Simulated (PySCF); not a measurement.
# GaH2F: NMR shifts at several levels of theory, part 2 of 2

PySCF 2.14.0. Atoms count from 0. Earlier steps stand in the parts before.

**7. NMR shieldings: BHandHLYP/pcSseg-2**

Job settings and geometry (Å):

```
{"job": {"kind": "nmr", "xc": "BHandHLYP", "basis": "pcSseg-2", "pop": false}, "charge": 0, "multiplicity": 1}
F     -1.096682    -1.182701     0.006742
Ga     0.106649     0.099810    -0.001061
H      1.577750    -0.418169    -0.003710
H     -0.499823     1.536892    -0.003547
```

Method: GIAO BHandHLYP/pcSseg-2 NMR shielding, non-relativistic, gas phase.

Output:

```text
coarse grid: 17664 points
cycle   1  E = -2025.8328638531  dE = -6.824e-01  |g| = 1.064e+00  |ddm| = 1.346e+00
cycle   2  E = -2025.7260394766  dE =  1.068e-01  |g| = 1.424e+00  |ddm| = 7.529e-01
cycle   3  E = -2025.9390395059  dE = -2.130e-01  |g| = 9.775e-02  |ddm| = 4.621e-01
cycle   4  E = -2025.9401344323  dE = -1.095e-03  |g| = 5.971e-02  |ddm| = 5.278e-02
cycle   5  E = -2025.9404720937  dE = -3.377e-04  |g| = 3.390e-03  |ddm| = 1.794e-02
cycle   6  E = -2025.9404748631  dE = -2.769e-06  |g| = 6.101e-04  |ddm| = 3.798e-03
final grid: 35640 points
cycle   7  E = -2025.9403835894  dE = -2.290e-07  |g| = 6.613e-04  |ddm| = 1.011e-03
cycle   8  E = -2025.9403835787  dE =  1.072e-08  |g| = 8.591e-04  |ddm| = 4.055e-04
cycle   9  E = -2025.9403836270  dE = -4.833e-08  |g| = 3.037e-05  |ddm| = 1.991e-04
cycle  10  E = -2025.9403836273  dE = -3.438e-10  |g| = 1.525e-05  |ddm| = 3.071e-05
converged SCF energy = -2025.9403836273

GIAO shielding tensors (ppm)
atom      isotropic    diamagn.    paramagn.     s11        s22        s33       span
  0 F      322.993     470.924    -147.931    159.455    327.199    482.326    322.872
  1 Ga    1438.254    2637.031   -1198.778   1210.055   1330.049   1774.657    564.602
  2 H       26.063      27.012      -0.950     20.608     20.650     36.930     16.323
  3 H       26.059      27.009      -0.950     20.601     20.652     36.922     16.321
```

It took 7.6 s on 1 thread of Arm Neoverse N1, shared host; peak memory 0.59 GiB.

Key values: δ F0 -121.0, Ga1 307, H2 5.39 ppm (means over like atoms).

**8. NMR shieldings: CAM-B3LYP/pcSseg-2**

Job settings and geometry (Å):

```
{"job": {"kind": "nmr", "xc": "CAM-B3LYP", "basis": "pcSseg-2", "pop": false}, "charge": 0, "multiplicity": 1}
F     -1.096682    -1.182701     0.006742
Ga     0.106649     0.099810    -0.001061
H      1.577750    -0.418169    -0.003710
H     -0.499823     1.536892    -0.003547
```

Method: GIAO CAM-B3LYP/pcSseg-2 NMR shielding, non-relativistic, gas phase.

Output:

```text
coarse grid: 17664 points
cycle   1  E = -2025.9773944426  dE = -6.436e-01  |g| = 1.272e+00  |ddm| = 1.350e+00
cycle   2  E = -2025.7582753616  dE =  2.191e-01  |g| = 1.894e+00  |ddm| = 9.070e-01
cycle   3  E = -2026.1106242997  dE = -3.523e-01  |g| = 1.606e-01  |ddm| = 5.950e-01
cycle   4  E = -2026.1135379548  dE = -2.914e-03  |g| = 9.077e-02  |ddm| = 7.880e-02
cycle   5  E = -2026.1143131190  dE = -7.752e-04  |g| = 3.670e-03  |ddm| = 2.617e-02
cycle   6  E = -2026.1143173678  dE = -4.249e-06  |g| = 8.067e-04  |ddm| = 5.043e-03
final grid: 35640 points
cycle   7  E = -2026.1141901519  dE = -4.822e-07  |g| = 9.591e-04  |ddm| = 1.505e-03
cycle   8  E = -2026.1141900787  dE =  7.318e-08  |g| = 1.427e-03  |ddm| = 6.707e-04
cycle   9  E = -2026.1141902469  dE = -1.682e-07  |g| = 4.422e-05  |ddm| = 3.589e-04
cycle  10  E = -2026.1141902477  dE = -8.240e-10  |g| = 1.926e-05  |ddm| = 4.922e-05
converged SCF energy = -2026.1141902477

GIAO shielding tensors (ppm)
atom      isotropic    diamagn.    paramagn.     s11        s22        s33       span
  0 F      291.235     470.868    -179.633    104.651    291.948    477.107    372.456
  1 Ga    1340.748    2637.361   -1296.612   1092.481   1252.996   1676.768    584.286
  2 H       25.652      26.812      -1.160     20.132     20.307     36.516     16.383
  3 H       25.648      26.809      -1.161     20.126     20.310     36.508     16.382
```

It took 10 s on 1 thread of Arm Neoverse N1, shared host; peak memory 0.6 GiB.

In short: δ F0 -105.2, Ga1 365, H2 5.69 ppm (means over like atoms).

**9. NMR shieldings: wB97X-D/pcSseg-2**

Job settings and geometry (Å):

```
{"job": {"kind": "nmr", "xc": "wB97X-D", "basis": "pcSseg-2", "pop": false}, "charge": 0, "multiplicity": 1}
F     -1.096682    -1.182701     0.006742
Ga     0.106649     0.099810    -0.001061
H      1.577750    -0.418169    -0.003710
H     -0.499823     1.536892    -0.003547
```

Method: GIAO wB97X-D/pcSseg-2 NMR shielding, non-relativistic, gas phase.

Output:

```text
coarse grid: 17664 points
cycle   1  E = -2025.9142585760  dE = -6.698e-01  |g| = 1.223e+00  |ddm| = 1.326e+00
cycle   2  E = -2025.7687757187  dE =  1.455e-01  |g| = 1.699e+00  |ddm| = 8.454e-01
cycle   3  E = -2026.0468424539  dE = -2.781e-01  |g| = 9.755e-02  |ddm| = 5.125e-01
cycle   4  E = -2026.0479614717  dE = -1.119e-03  |g| = 6.496e-02  |ddm| = 5.744e-02
cycle   5  E = -2026.0483744416  dE = -4.130e-04  |g| = 4.376e-03  |ddm| = 1.961e-02
cycle   6  E = -2026.0483835764  dE = -9.135e-06  |g| = 9.150e-04  |ddm| = 7.895e-03
final grid: 35640 points
cycle   7  E = -2026.0484864670  dE = -1.202e-06  |g| = 4.732e-04  |ddm| = 2.227e-03
cycle   8  E = -2026.0484865174  dE = -5.036e-08  |g| = 4.081e-04  |ddm| = 4.685e-04
cycle   9  E = -2026.0484865334  dE = -1.604e-08  |g| = 1.259e-04  |ddm| = 1.491e-04
cycle  10  E = -2026.0484865368  dE = -3.405e-09  |g| = 2.406e-05  |ddm| = 8.026e-05
cycle  11  E = -2026.0484865373  dE = -4.597e-10  |g| = 1.007e-05  |ddm| = 4.027e-05
converged SCF energy = -2026.0484865373

GIAO shielding tensors (ppm)
atom      isotropic    diamagn.    paramagn.     s11        s22        s33       span
  0 F      291.634     469.113    -177.479    104.232    295.978    474.692    370.460
  1 Ga    1353.701    2637.792   -1284.092   1115.309   1267.258   1678.534    563.225
  2 H       25.691      26.913      -1.222     20.167     20.362     36.544     16.378
  3 H       25.687      26.910      -1.223     20.160     20.366     36.537     16.377
```

Run time: 10 s. Hardware: 1 thread of Arm Neoverse N1, shared host; peak memory 0.6 GiB.

This run: δ F0 -105.2, Ga1 358, H2 5.67 ppm (means over like atoms).

**10. NMR shieldings: LC-wPBE/pcSseg-2**

Job settings and geometry (Å):

```
{"job": {"kind": "nmr", "xc": "LC-wPBE", "basis": "pcSseg-2", "pop": false}, "charge": 0, "multiplicity": 1}
F     -1.096682    -1.182701     0.006742
Ga     0.106649     0.099810    -0.001061
H      1.577750    -0.418169    -0.003710
H     -0.499823     1.536892    -0.003547
```

Method: GIAO LC-wPBE/pcSseg-2 NMR shielding, non-relativistic, gas phase.

Output:

```text
coarse grid: 17664 points
cycle   1  E = -2025.5700699778  dE = -7.023e-01  |g| = 1.325e+00  |ddm| = 1.331e+00
cycle   2  E = -2025.4595736930  dE =  1.105e-01  |g| = 1.739e+00  |ddm| = 8.151e-01
cycle   3  E = -2025.7147920356  dE = -2.552e-01  |g| = 7.438e-02  |ddm| = 4.675e-01
cycle   4  E = -2025.7156053478  dE = -8.133e-04  |g| = 3.675e-02  |ddm| = 4.828e-02
cycle   5  E = -2025.7157601833  dE = -1.548e-04  |g| = 8.583e-03  |ddm| = 1.521e-02
cycle   6  E = -2025.7157804595  dE = -2.028e-05  |g| = 9.383e-04  |ddm| = 1.020e-02
cycle   7  E = -2025.7157809827  dE = -5.233e-07  |g| = 2.832e-04  |ddm| = 1.530e-03
final grid: 35640 points
cycle   8  E = -2025.7156091751  dE = -4.876e-07  |g| = 1.948e-04  |ddm| = 1.007e-03
cycle   9  E = -2025.7156091831  dE = -7.944e-09  |g| = 1.370e-04  |ddm| = 1.532e-04
cycle  10  E = -2025.7156091856  dE = -2.515e-09  |g| = 5.524e-05  |ddm| = 6.590e-05
cycle  11  E = -2025.7156091864  dE = -7.981e-10  |g| = 9.236e-06  |ddm| = 3.561e-05
converged SCF energy = -2025.7156091864

GIAO shielding tensors (ppm)
atom      isotropic    diamagn.    paramagn.     s11        s22        s33       span
  0 F      313.980     469.456    -155.476    142.648    312.158    487.136    344.488
  1 Ga    1352.497    2637.409   -1284.911   1119.547   1253.702   1684.244    564.697
  2 H       25.837      26.928      -1.091     20.315     20.488     36.707     16.392
  3 H       25.833      26.926      -1.093     20.309     20.492     36.699     16.390
```

Wall time 13 s (1 thread of Arm Neoverse N1, shared host); peak memory 0.6 GiB.

In short: δ F0 -110.3, Ga1 358, H2 5.48 ppm (means over like atoms).

**11. NMR shieldings: PBE0/6-31G**

Job settings and geometry (Å):

```
{"job": {"kind": "nmr", "xc": "PBE0", "basis": "6-31G", "pop": true}, "charge": 0, "multiplicity": 1}
F     -1.096682    -1.182701     0.006742
Ga     0.106649     0.099810    -0.001061
H      1.577750    -0.418169    -0.003710
H     -0.499823     1.536892    -0.003547
```

Method: GIAO PBE0/6-31G NMR shielding, non-relativistic, gas phase.

Output:

```text
coarse grid: 17664 points
cycle   1  E = -2025.1204032527  dE = -5.374e-01  |g| = 6.463e-01  |ddm| = 1.745e+00
cycle   2  E = -2024.7500050597  dE =  3.704e-01  |g| = 1.568e+00  |ddm| = 1.728e+00
cycle   3  E = -2025.2004863262  dE = -4.505e-01  |g| = 2.440e-02  |ddm| = 1.242e+00
cycle   4  E = -2025.2007884319  dE = -3.021e-04  |g| = 1.244e-02  |ddm| = 7.329e-02
cycle   5  E = -2025.2008262795  dE = -3.785e-05  |g| = 2.313e-03  |ddm| = 1.356e-02
cycle   6  E = -2025.2008271628  dE = -8.834e-07  |g| = 1.081e-03  |ddm| = 2.504e-03
final grid: 35640 points
cycle   7  E = -2025.2008142887  dE =  4.499e-09  |g| = 1.164e-03  |ddm| = 9.499e-04
cycle   8  E = -2025.2008142079  dE =  8.080e-08  |g| = 1.357e-03  |ddm| = 1.212e-03
cycle   9  E = -2025.2008144151  dE = -2.072e-07  |g| = 2.147e-04  |ddm| = 8.108e-04
cycle  10  E = -2025.2008144223  dE = -7.120e-09  |g| = 2.384e-06  |ddm| = 1.460e-04
cycle  11  E = -2025.2008144223  dE = -2.728e-12  |g| = 9.423e-07  |ddm| = 7.799e-06
converged SCF energy = -2025.2008144223

GIAO shielding tensors (ppm)
atom      isotropic    diamagn.    paramagn.     s11        s22        s33       span
  0 F      238.646     467.214    -228.568      2.159    232.676    481.103    478.944
  1 Ga    1709.561    2634.580    -925.019   1597.129   1633.226   1898.329    301.201
  2 H       26.028      27.850      -1.822     19.977     21.360     36.748     16.770
  3 H       26.024      27.846      -1.822     19.972     21.363     36.738     16.766
```

Wall time 3.5 s (1 thread of Arm Neoverse N1, shared host); peak memory 0.44 GiB.

Key values: δ F0 -61.3, Ga1 333, H2 6.59 ppm (means over like atoms).

**12. Side by side: NMR shifts**

Shifts (ppm), means over like atoms, with basis size and wall time:

| run | H2 | F0 | Ga1 | functions | time |
| --- | --- | --- | --- | --- | --- |
| PBE0/pcSseg-2 | 5.67 | -115.7 | 346 | 127 | 7.9 s |
| mPW1PW91/pcSseg-2 | 5.66 | -115.5 | 340 | 127 | 7.6 s |
| WP04/pcSseg-2 | 4.99 | -128.6 | 250 | 127 | 7.9 s |
| B97-2/pcSseg-2 | 5.60 | -116.5 | 327 | 127 | 8 s |
| BHandHLYP/pcSseg-2 | 5.39 | -121.0 | 307 | 127 | 7.6 s |
| CAM-B3LYP/pcSseg-2 | 5.69 | -105.2 | 365 | 127 | 10 s |
| wB97X-D/pcSseg-2 | 5.67 | -105.2 | 358 | 127 | 10 s |
| LC-wPBE/pcSseg-2 | 5.48 | -110.3 | 358 | 127 | 13 s |
| PBE0/6-31G | 6.59 | -61.3 | 333 | 40 | 3.5 s |

**13. Results**

What follows sums up all 2 parts.

| quantity | value |
| --- | --- |
| point group | C2v |
| rotational constants (main isotopes) | 123.23, 10.51, 9.69 GHz |
| 1H shifts against TMS (PBE0/pcSseg-2, means over atoms taken as alike) | 5.67 ppm |
| 19F shifts against CFCl3 (PBE0/pcSseg-2) | -115.7 ppm |
| 71Ga shifts against GaH4- (PBE0/pcSseg-2) | 346 ppm |
| range of the shift of Ga1 | 250 to 365 ppm |

What this shows: Single values in the summary come from the first run of each kind that ended normally (PBE0/pcSseg-2), which need not be the best level. Relaxing lowered the energy by 0.035 eV in 5 steps; the close pair that moved most is Ga1–H2, from 1.528 to 1.560 Å. At PBE0/pcSseg-2: Shielding is most anisotropic at Ga1 (span 538 ppm, paramagnetic term -1265 ppm). In ppm, Ga1 moves most: its shift spreads over 115 ppm, from 250 (WP04/pcSseg-2) to 365 (CAM-B3LYP/pcSseg-2). Part of that comes from the computed reference. Spin-orbit coupling is left out, which matters for shieldings and couplings at and beside the heavy atoms.
